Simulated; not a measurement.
# Os2W: one candidate of a structure search

Aim: relax a trial structure of Os2W and see where it ends.

Computed with an electronic-structure code (DFT PBE, scalar-relativistic, plane waves, PAW, unless a step's input says otherwise).

2 further runs of the same task are left out: 1 that didn't finish, 1 set aside as unsound or not needed.

## (1) The starting structure

It takes space group Fm-3m (No. 225, cubic). The conventional cell has a = 5.980 Å, b = 5.980 Å, c = 5.980 Å, α = 90.00°, β = 90.00°, γ = 90.00°. Around Os (site symmetry -43m) lie 4 W at 2.59 Å. Around W (site symmetry m-3m) lie 8 Os at 2.59 Å.

As a file:

```
Os W
1.0
     0.00000    2.99022    2.99022
     2.99022    0.00000    2.99022
     2.99022    2.99022    0.00000
Os W
2 1
Direct
  0.25000 0.25000 0.25000
  0.75000 0.75000 0.75000
  0.00000 0.00000 0.00000
```

Recipe of the guess: random cell by space group and Wyckoff sites (Fm-3m, No. 225). Lengths come from tabulated atomic sizes and are only a guess.

## (2) Probe: one point on a coarse mesh

input.yaml

```yaml
crystal:
  lattice:
    - [0.0, 2.99022081, 2.99022081]
    - [2.99022081, 0.0, 2.99022081]
    - [2.99022081, 2.99022081, 0.0]
  atoms:
    - { symbol: Os, position: [0.25, 0.25, 0.25] }
    - { symbol: Os, position: [0.75, 0.75, 0.75] }
    - { symbol: W, position: [0.0, 0.0, 0.0] }
basis:
  ecutwfc: 420
kpoints:
  mp_grid: { grid: [6, 6, 6] }
hamiltonian:
  xc: pbe
scf:
  occupations: { method: gaussian, width: 0.1 }
  lower_state_search: "off"
output:
  forces: true
  stress: true
  eigenvalues: true
```

Command:

```sh
dft run input.yaml --threads 1 --pin off --max-ram 2560MiB --backend cpu --events-out ev --progress --plain --runs-dir out
```

What it wrote (excerpt; [...] marks lines left out):

```text
[...]
SCF converged after 6 iterations
Free energy (F): -33151.953282 eV
[...]
E sigma→0 (E₀):  -33151.934630 eV
Entropy (-TS):   -0.037305 eV (-12.435 meV/atom)
Fermi energy:    18.971526 eV
[...]
--- Forces (eV/Å), atoms counted from 1 ---
  atom   1  Os     0.00000000     0.00000000     0.00000000
  atom   2  Os    -0.00000000    -0.00000000     0.00000000
  atom   3  W     -0.00000000     0.00000000    -0.00000000
[...]
--- Stress (GPa, compression-positive) ---
       -1.747203      -0.000000      -0.000000
        0.000000      -1.747203      -0.000000
        0.000000       0.000000      -1.747203
  P = ⅓ Tr σ = -1.7472 GPa (-17.472 kbar)
--- Band table (eV; the first three rows and the last of 16) ---
[...]
```

Run time: 1.3 s. Hardware: 1 thread of Arm Neoverse V1, shared host; peak memory 0.31 GiB.

From the probe: pressure -1.7 GPa, largest force 0.00 eV/Å, gap on this mesh none (metal). A cheap, loose relaxation comes first.

## (3) A loose first relaxation

input.yaml, as its differences from that of step 2:

```diff
@@ -22 +22,6 @@
   eigenvalues: true
+relax:
+  adjacent_minimum: "off"
+  f_tol: 0.04
+  max_steps: 70
+  cell: { stress_tol: 0.4 }
```

Command:

```sh
dft run input.yaml --threads 1 --pin off --max-ram 2560MiB --backend cpu --events-out ev --progress --plain --runs-dir out
```

What it wrote:

```text
Warning: RAYON_NUM_THREADS=1 ignored (pool sized by the plan → 1); use --threads N
Engine: dft, aarch64-unknown-linux-gnu
Pseudopotentials: kind: paw
Pseudopotential: Os, paw, valence charge 16, recommended cutoff 420 eV (normal), Os.paw
Pseudopotential: W, paw, valence charge 14, recommended cutoff 420 eV (normal), W.paw
Functional definition: PBE
  parameter kappa = 0.804
  parameter beta = 0.06672455060314922
  exchange = pbe_x(kappa = kappa, mu = beta*pi^2/3)
  correlation = pbe_c(beta = beta)
Crystal: 3 atoms, lattice volume = 53.474 Å³
Basis set: ecut = 420 eV, 1037 PW (Γ), exchange–correlation on 60×60×60 points (8 copies of the dense FFT grid, shifted against one another)
Bands: 28, of which v1, the nominal top of the filled ones, is band 23 counted from 1 (22 counted from 0)
Symmetry: 48 space group operations
Space group: Fm-3m (ITA 225), of the structure as read, at distance tolerance 3.8e-5 Å
k-points: 16 of 216
Non-local potential: Os, projectors of the file, l = 0: 3, l = 1: 2, l = 2: 2, l = 3: 1
Non-local potential: W, projectors of the file, l = 0: 3, l = 1: 2, l = 2: 2, l = 3: 1
PAW form: soft (Blöchl's): semilocal exchange-correlation on the pseudo side does not see the compensation charge
PAW one-centre angular grid: Os, 590 points (default); XC on 64 Gauss nodes
PAW one-centre angular grid: W, 590 points (default); XC on 64 Gauss nodes
Initial density: superposition of atomic densities (neutral atoms: chi_scale 0, normalization atom), corrected by the library's trained network
Initial wavefunctions: pseudopotential atomic-orbital guess
Functional: x = pbe(κ = 0.804, μ = 0.2195149727645171), c = pbe(β = 0.06672455060314922)
SCF iter   1: F=—  HF=-33151.951304 eV  |F-HF|=—  |Δ(HF+E_count)|=         —  Δρ=5.79e-3  dr2=1.34e-2  ethr=1.77e-3  ⟨swp⟩=5.6  Hψ=1663  notcnv=0
preconditioner: auto → LDOS  [metal: Δε(μ)=0.034 eV  Ē_g=5.122 eV  σ=0.100 eV  W_gap=0.19  n_scr=14 (ndim 8)  ℏωp=23.8 eV  f_vac=0.016  D(μ)=7.45/eV (n_scr^D=112)  β→1.0]
SCF iter   2: F=—  HF=-33151.952874 eV  |F-HF|=—  |Δ(HF+E_count)|=   1.57e-3  Δρ=1.16e-3  dr2=7.34e-4  ethr=2.92e-5  ⟨swp⟩=2.1  Hψ=741  notcnv=0  defer=1
SCF iter   3: F=—  HF=-33151.953274 eV  |F-HF|=—  |Δ(HF+E_count)|=   4.00e-4  Δρ=4.38e-4  dr2=1.64e-4  ethr=1.60e-6  ⟨swp⟩=2.2  Hψ=662  notcnv=0  defer=1
SCF iter   4: F=—  HF=-33151.953274 eV  |F-HF|=—  |Δ(HF+E_count)|=   1.57e-7  Δρ=1.63e-4  dr2=2.15e-5  ethr=3.56e-7  ⟨swp⟩=2.0  Hψ=606  notcnv=0  defer=1
SCF iter   5: F=—  HF=-33151.953282 eV  |F-HF|=—  |Δ(HF+E_count)|=   8.66e-6  Δρ=2.97e-5  dr2=2.76e-7  ethr=4.68e-8  ⟨swp⟩=2.1  Hψ=566  notcnv=0  defer=1
SCF iter   6: F=-33151.953282 eV  HF=-33151.953282 eV  |F-HF|=2.67e-8  |Δ(HF+E_count)|=   2.38e-7  Δρ=1.00e-5  dr2=4.68e-8  ethr=2.17e-10  ⟨swp⟩=7.1  Hψ=1852  notcnv=0
SCF 1 converged in 6 iterations: F = -33151.953282 eV  dr2 = 4.68e-8
relax step   1: F+E_penalty+E_count = -33151.95328243 eV  Δ(F+E_penalty+E_count) = +0.000e0 eV  max|allowed force component| = 3.277e-18 eV/Å  Δτ_max = 0.0000 Å  P = -1.747 GPa  Ω = 53.474 Å³  (6 SCF iters, dr2 threshold 1.00e-7 eV, accepted)
Crystal: 3 atoms, lattice volume = 52.445 Å³
Basis set: ecut = 420 eV, 965 PW (Γ), exchange–correlation on 60×60×60 points (8 copies of the dense FFT grid, shifted against one another)
Initial density: handed on by an earlier stage of this run
Initial wavefunctions: those handed on with the density
iter 1 solved again at ethr=4.87e-6 eV; its pass at ethr=3.10e-3 eV (dr2=2.24e-3 eV) is discarded
SCF iter   1: F=—  HF=-33151.949202 eV  |F-HF|=—  |Δ(HF+E_count)|=         —  Δρ=1.48e-3  dr2=2.17e-3  ethr=4.87e-6  ⟨swp⟩=1.3  Hψ=2233  notcnv=0
preconditioner: auto → Kerker (q_TF=auto, 2.669 Å⁻¹)  [metal: Δε(μ)=0.029 eV  Ē_g=5.229 eV  σ=0.100 eV  W_gap=0.16  n_scr=14 (ndim 8)  ℏωp=24.0 eV  f_vac=0.007  D(μ)=7.22/eV (n_scr^D=112)]
SCF iter   2: F=—  HF=-33151.949030 eV  |F-HF|=—  |Δ(HF+E_count)|=   1.72e-4  Δρ=7.99e-4  dr2=6.48e-4  ethr=4.72e-6  ⟨swp⟩=1.0  Hψ=448  notcnv=0
SCF iter   3: F=—  HF=-33151.948941 eV  |F-HF|=—  |Δ(HF+E_count)|=   8.88e-5  Δρ=1.86e-4  dr2=3.63e-5  ethr=1.41e-6  ⟨swp⟩=2.0  Hψ=516  notcnv=0
SCF iter   4: F=—  HF=-33151.948935 eV  |F-HF|=—  |Δ(HF+E_count)|=   6.02e-6  Δρ=6.18e-5  dr2=1.67e-6  ethr=7.89e-8  ⟨swp⟩=2.0  Hψ=617  notcnv=0
SCF iter   5: F=—  HF=-33151.948936 eV  |F-HF|=—  |Δ(HF+E_count)|=   6.90e-7  Δρ=1.96e-5  dr2=3.38e-7  ethr=3.64e-9  ⟨swp⟩=2.0  Hψ=611  notcnv=0
SCF iter   6: F=-33151.948936 eV  HF=-33151.948936 eV  |F-HF|=1.59e-8  |Δ(HF+E_count)|=   1.93e-7  Δρ=4.46e-6  dr2=1.24e-8  ethr=6.52e-10  ⟨swp⟩=4.4  Hψ=1364  notcnv=0
SCF 2 converged in 6 iterations: F = -33151.948936 eV  dr2 = 1.24e-8
relax step   2: F+E_penalty+E_count = -33151.94893611 eV  Δ(F+E_penalty+E_count) = +4.346e-3 eV  max|allowed force component| = 5.416e-17 eV/Å  Δτ_max = 0.0000 Å  P = +3.327 GPa  Ω = 52.445 Å³  energy of the carried Pulay correction = +4.431e-4 eV  (6 SCF iters, dr2 threshold 3.00e-7 eV, rejected (line search))
Crystal: 3 atoms, lattice volume = 53.115 Å³
iter 1 solved again at ethr=2.12e-6 eV; its pass at ethr=3.10e-3 eV (dr2=9.76e-4 eV) is discarded
SCF iter   1: F=—  HF=-33151.955552 eV  |F-HF|=—  |Δ(HF+E_count)|=         —  Δρ=9.75e-4  dr2=9.63e-4  ethr=2.12e-6  ⟨swp⟩=1.3  Hψ=2074  notcnv=0
preconditioner: auto → Kerker (q_TF=auto, 2.664 Å⁻¹)  [metal: Δε(μ)=0.030 eV  Ē_g=5.158 eV  σ=0.100 eV  W_gap=0.17  n_scr=14 (ndim 8)  ℏωp=23.9 eV  f_vac=0.009  D(μ)=7.41/eV (n_scr^D=112)]
SCF iter   2: F=—  HF=-33151.955481 eV  |F-HF|=—  |Δ(HF+E_count)|=   7.04e-5  Δρ=5.27e-4  dr2=2.89e-4  ethr=2.09e-6  ⟨swp⟩=1.0  Hψ=448  notcnv=0
SCF iter   3: F=—  HF=-33151.955441 eV  |F-HF|=—  |Δ(HF+E_count)|=   4.02e-5  Δρ=1.23e-4  dr2=1.57e-5  ethr=6.27e-7  ⟨swp⟩=2.1  Hψ=542  notcnv=0
SCF iter   4: F=—  HF=-33151.955445 eV  |F-HF|=—  |Δ(HF+E_count)|=   4.20e-6  Δρ=3.67e-5  dr2=6.48e-7  ethr=3.41e-8  ⟨swp⟩=2.0  Hψ=616  notcnv=0
SCF iter   5: F=—  HF=-33151.955443 eV  |F-HF|=—  |Δ(HF+E_count)|=   1.99e-6  Δρ=1.19e-5  dr2=1.17e-7  ethr=1.41e-9  ⟨swp⟩=2.2  Hψ=600  notcnv=0
SCF iter   6: F=—  HF=-33151.955443 eV  |F-HF|=—  |Δ(HF+E_count)|=   8.44e-8  Δρ=2.46e-6  dr2=2.65e-9  ethr=2.54e-10  ⟨swp⟩=2.0  Hψ=611  notcnv=0
SCF iter   7: F=-33151.955443 eV  HF=-33151.955443 eV  |F-HF|=3.64e-11  |Δ(HF+E_count)|=   6.16e-9  Δρ=5.16e-7  dr2=1.55e-10  ethr=4.17e-12  ⟨swp⟩=4.8  Hψ=1459  notcnv=0
SCF 3 converged in 7 iterations: F = -33151.955443 eV  dr2 = 1.55e-10
relax step   3: F+E_penalty+E_count = -33151.95544332 eV  Δ(F+E_penalty+E_count) = -2.161e-3 eV  max|allowed force component| = 5.821e-17 eV/Å  Δτ_max = 0.0000 Å  P = -0.037 GPa  Ω = 53.115 Å³  energy of the carried Pulay correction = +1.535e-4 eV  (7 SCF iters, accepted)
Initial wavefunctions: pseudopotential atomic-orbital guess (no wavefunctions were taken with the density)
iter 1 solved again at ethr=1.46e-7 eV; its pass at ethr=3.10e-3 eV (dr2=6.70e-5 eV) is discarded
SCF iter   1: F=—  HF=-33151.955329 eV  |F-HF|=—  |Δ(HF+E_count)|=         —  Δρ=1.44e-5  dr2=1.67e-8  ethr=1.46e-7  ⟨swp⟩=4.2  Hψ=2937  notcnv=0
eigensolver tolerance schedule: the retry pair's looser diagonalisation over-reported the residual by 4016.06 of it (diagonalisation noise at 0.23 of the residual, at the tolerance the schedule requests for it); recorded, not acted on — ethr = c·dr2/N_el stays at c = 1.0e-1
preconditioner: auto → Kerker (q_TF=auto, 2.664 Å⁻¹)  [metal: Δε(μ)=0.033 eV  Ē_g=5.155 eV  σ=0.100 eV  W_gap=0.18  n_scr=14 (ndim 8)  ℏωp=23.9 eV  f_vac=0.009  D(μ)=7.40/eV (n_scr^D=112)]
SCF iter   2: F=—  HF=-33151.955326 eV  |F-HF|=—  |Δ(HF+E_count)|=   2.74e-6  Δρ=7.55e-6  dr2=4.70e-9  ethr=3.63e-11  ⟨swp⟩=2.9  Hψ=899  notcnv=0
iter 3 did not close the SCF: its close was put off for the readings that it lacked (scf_convergence_deferred on its scf_iter line)
SCF iter   3: F=-33151.955326 eV  HF=-33151.955326 eV  |F-HF|=4.37e-11  |Δ(HF+E_count)|=  6.26e-10  Δρ=4.48e-7  dr2=5.45e-11  ethr=1.02e-11  ⟨swp⟩=2.5  Hψ=739  notcnv=0
iter 4 did not close the SCF: its close was put off for the readings that it lacked (scf_convergence_deferred on its scf_iter line)
SCF iter   4: F=-33151.955326 eV  HF=-33151.955326 eV  |F-HF|=2.18e-11  |Δ(HF+E_count)|=  1.46e-11  Δρ=1.29e-7  dr2=4.26e-12  ethr=1.00e-12  ⟨swp⟩=1.1  Hψ=449  notcnv=0
iter 5 did not close the SCF: its close was put off for the readings that it lacked (scf_convergence_deferred on its scf_iter line)
SCF iter   5: F=-33151.955326 eV  HF=-33151.955326 eV  |F-HF|=0.00e0  |Δ(HF+E_count)|=  7.28e-12  Δρ=3.46e-8  dr2=9.58e-13  ethr=1.00e-12  ⟨swp⟩=1.0  Hψ=448  notcnv=0
iter 6 did not close the SCF: its close was put off for the readings that it lacked (scf_convergence_deferred on its scf_iter line)
SCF iter   6: F=-33151.955326 eV  HF=-33151.955326 eV  |F-HF|=7.28e-12  |Δ(HF+E_count)|=    0.00e0  Δρ=1.59e-8  dr2=2.18e-13  ethr=1.00e-12  ⟨swp⟩=1.0  Hψ=448  notcnv=0
SCF iter   7: F=-33151.955326 eV  HF=-33151.955326 eV  |F-HF|=0.00e0  |Δ(HF+E_count)|=  7.28e-12  Δρ=3.19e-9  dr2=5.19e-15  ethr=1.00e-12  ⟨swp⟩=1.3  Hψ=970  notcnv=0
SCF 4 converged in 7 iterations: F = -33151.955326 eV  dr2 = 5.19e-15
relax step   4: F+E_penalty+E_count = -33151.95532601 eV  Δ(F+E_penalty+E_count) = +1.173e-4 eV  max|allowed force component| = 5.667e-17 eV/Å  Δτ_max = 0.0000 Å  P = -0.035 GPa  Ω = 53.115 Å³  stress off target by 3.50e-2 GPa  SCF on the basis re-selected at this cell (its energy is not comparable with the rows above)  (7 SCF iters)
basis re-selected at this cell: Δ(F+E_penalty+E_count) = +1.173e-4 eV, ΔP = +0.002 GPa vs the last step (what re-selecting the basis moved, of the pressure what is left beyond the Pulay correction that the steps carried, after the strain that the cell walked since its last selection, with what the two solves' SCF thresholds leave and, on support functions, any second-order correction that the steps lacked; it is no measure of the basis error at this ecutwfc). This SCF's stress stands 3.50e-2 GPa from its target on what of the cell is left free (relax.cell.stress_tol is 4.00e-1 GPa) and its largest allowed force component is 5.67e-17 eV/Å (relax.f_tol is 4.00e-2 eV/Å): within both
SCF converged after 7 iterations
Free energy (F): -33151.955326 eV
Harris-Foulkes:  -33151.955326 eV  (|F-HF|=0.00e0)
Internal energy: -33151.918324 eV  (E = F + TS)
E sigma→0 (E₀):  -33151.936825 eV
Entropy (-TS):   -0.037002 eV (-12.334 meV/atom)
Fermi energy:    19.132066 eV
--- Per-component energies (eV) ---
  E_band       = -443.374284
  E_kinetic    = 1571.501417
  E_local      = -3095.209583  (includes V_loc(G=0)·N_el)
  E_nonlocal   = -2.529089
  E_hartree    = 1214.939282
  E_xc         = -797.722587
  E_vxc        = -803.242869  (∫ρ·V_xc dr)
  E_paw        = -26585.985518  (= ΣΔE_a)
  E_vpaw       = -543.772506  (= ΣTr[D̂ρ^β])
  E_aug_tail   = -0.000221  (compensation charges beyond the density's cutoff)
  E_ewald      = -5456.912025
  E_smearing   = -0.037002  (= −TS)
  E_closure    = -0.000000  (closes the sum)
  Σ components = -33151.955326   (vs F -33151.955326, Δ=0.00e0)
--- Forces (eV/Å), atoms counted from 1 ---
  atom   1  Os    -0.00000000    -0.00000000    -0.00000000
  atom   2  Os     0.00000000     0.00000000     0.00000000
  atom   3  W     -0.00000000    -0.00000000    -0.00000000
  max |Σ_I F_I| component: 4.63e-18 eV/Å
--- Stress (GPa, compression-positive) ---
       -0.035035       0.000000       0.000000
        0.000000      -0.035035       0.000000
        0.000000       0.000000      -0.035035
  P = ⅓ Tr σ = -0.0350 GPa (-0.350 kbar)
--- Band table (eV; the first three rows and the last of 16) ---
  k-point 0: bands = ["-66.4691", "-66.4421", "-54.6476", "-25.9965", "-25.9965", "-25.9965", "-25.8387", "-25.8387", "-25.8387", "-18.9238", "-18.9238", "-18.9238", "10.6556", "14.0474", "14.0474", "15.9692", "15.9692", "15.9692", "16.8395", "16.8395", "16.8395", "20.9401", "20.9401", "20.9401", "21.2722", "21.2722", "22.2605", "22.2605"]
  k-point 1: bands = ["-66.4672", "-66.4439", "-54.6481", "-25.9930", "-25.9874", "-25.9874", "-25.8503", "-25.8503", "-25.8419", "-18.9262", "-18.9199", "-18.9199", "11.1420", "14.2961", "14.2961", "15.4993", "15.9478", "15.9478", "16.8926", "16.8926", "17.1980", "19.8073", "19.9907", "19.9907", "21.8049", "21.8049", "22.1626", "22.1626"]
  k-point 2: bands = ["-66.4621", "-66.4487", "-54.6489", "-25.9689", "-25.9623", "-25.9623", "-25.8806", "-25.8806", "-25.8662", "-18.9302", "-18.9121", "-18.9121", "12.4148", "14.9778", "14.9778", "15.2547", "15.8121", "15.8121", "16.4840", "17.0927", "17.0927", "18.6368", "18.6922", "18.6922", "21.6205", "21.6205", "22.4648", "22.4648"]
  k-point 15: bands = ["-66.4575", "-66.4531", "-54.6499", "-26.0587", "-26.0238", "-25.9895", "-25.8668", "-25.7995", "-25.7885", "-18.9430", "-18.9079", "-18.8912", "13.8671", "14.1766", "14.2529", "15.3195", "16.0159", "16.0740", "16.7551", "17.7232", "17.8494", "18.3461", "19.1465", "19.7113", "21.1367", "21.8033", "21.8153", "22.7977"]
--- Relaxed structure (3 steps of the walk, 2 accepted, 1 SCFs on fresh bases) ---
  F+E_penalty+E_count = -33151.95532601 eV   max|allowed force component| = 5.667e-17 eV/Å   (the final SCF, on the basis selected at the relaxed cell)
  cell:  # Å, volume = 53.1151 Å³
    - [-5.095372032895589e-35, 2.983521790685694, 2.983521790685694]
    - [2.983521790685694, 2.547686016447794e-35, 2.983521790685694]
    - [2.983521790685694, 2.983521790685694, 7.643058049343384e-35]
  atoms:
    - { symbol: Os, position: [0.25, 0.25, 0.25] }
    - { symbol: Os, position: [0.75, 0.75, 0.75] }
    - { symbol: W, position: [3.43318592488202e-36, -7.021869838219255e-36, 7.441190256525456e-36] }
```

Run time: 5.8 s. Hardware: 1 thread of Arm Neoverse V1, shared host; peak memory 0.33 GiB.

Step by step:

| step | energy from step 1 (eV/cell) | largest force component (eV/Å) | pressure (GPa) | volume (Å³) |
| --- | --- | --- | --- | --- |
| 1 | 0.0000 | 0.0000 | -1.75 | 53.47 |
| 2 | 0.0043 | 0.0000 | 3.33 | 52.45 |
| 3 | -0.0022 | 0.0000 | -0.04 | 53.12 |
| 4 | -0.0020 | 0.0000 | -0.04 | 53.12 |

Step 1 is the start. Step 4 repeats the geometry before it on a plane-wave basis chosen anew for that cell, so its energy need not be comparable with the rows above. Step 2 was tried and not accepted.

Lengths and angles in the start's conventional setting:

|  | before | after | change |
| --- | --- | --- | --- |
| a (Å) | 5.980 | 5.967 | -0.2 % |
| b (Å) | 5.980 | 5.967 | -0.2 % |
| c (Å) | 5.980 | 5.967 | -0.2 % |
| volume (Å³/atom) | 17.82 | 17.71 | -0.7 % |
| shortest distance (Å) | 2.590 | 2.584 | -0.2 % |
| space group (0.01 Å) | Fm-3m | Fm-3m | same |

Forces and stress were held to the start's 48 operations: a distortion of lower symmetry was not tested.

## (4) Spin check on a coarse mesh

input.yaml

```yaml
crystal:
  lattice:
    - [0.0, 2.9835217907, 2.9835217907]
    - [2.9835217907, 0.0, 2.9835217907]
    - [2.9835217907, 2.9835217907, 0.0]
  atoms:
    - { symbol: Os, position: [0.25, 0.25, 0.25], spin: 1.0 }
    - { symbol: Os, position: [0.75, 0.75, 0.75], spin: 1.0 }
    - { symbol: W, position: [0.0, 0.0, 0.0] }
basis:
  ecutwfc: 420
kpoints:
  mp_grid: { grid: [6, 6, 6] }
hamiltonian:
  xc: pbe
scf:
  occupations: { method: gaussian, width: 0.1 }
  lower_state_search: "off"
output:
  forces: true
  stress: true
  eigenvalues: true
  populations: true
magnetization:
  spin_polarized: true
```

Command:

```sh
dft run input.yaml --threads 1 --pin off --max-ram 2560MiB --backend cpu --events-out ev --progress --plain --runs-dir out
```

What it wrote (excerpt; [...] marks lines left out):

```text
[...]
SCF converged after 18 iterations
Magnetization: -0.0001 μB (23.0000 up, 23.0000 down)
Absolute magnetization: 0.0001 μB (∫|ρ↑−ρ↓|, with the PAW one-centre terms)
Spin contamination: 0.0000 ħ² per cell (⟨S²⟩ above its minimum at these occupations)
Per-site moments (μB) at R_I (Å): [(-2.1520549995347057e-5, 1.0658198361898885), (-2.1520549995357906e-5, 1.0658198361898883), (-2.4559526503088806e-6, 1.0658198361898883)]
Free energy (F): -33151.955326 eV
[...]
E sigma→0 (E₀):  -33151.936825 eV
Entropy (-TS):   -0.037002 eV (-12.334 meV/atom)
Fermi energy:    19.132067 eV
[...]
--- Forces (eV/Å), atoms counted from 1 ---
  atom   1  Os    -0.00000000     0.00000000     0.00000000
  atom   2  Os    -0.00000000     0.00000000     0.00000000
  atom   3  W     -0.00000000     0.00000000     0.00000000
[...]
--- Stress (GPa, compression-positive) ---
       -0.035032       0.000000      -0.000000
        0.000000      -0.035032      -0.000000
       -0.000000      -0.000000      -0.035032
  P = ⅓ Tr σ = -0.0350 GPa (-0.350 kbar)
--- Band table (eV; the first three rows and the last of 32) ---
[...]
--- Löwdin populations: 3 sites ---
  site symbol       q [e]    m [muB]
     0     Os     15.8920    -0.0000
     1     Os     15.8920    -0.0000
     2      W     13.8390    -0.0000
  spilling = 0.008194 (of n_electrons = 46.000000)
```

Wall time 5.9 s (1 thread of Arm Neoverse V1, shared host); peak memory 0.32 GiB.

Per atom:

```csv
atom,Löwdin electrons
Os1,15.89
Os2,15.89
W3,13.84
```

The Löwdin counts miss 0.38 of the 46 electrons, which the atomic orbitals do not span, so they are no charges.

The same cell is solved with trial moments on Os. The largest site moment that stays is 0.00 μB and the cell's total 0.00 μB. The workflow keeps spin only above 0.25 μB on a site, so the next run goes without spin.

(Part 1 of 2 ends here.)
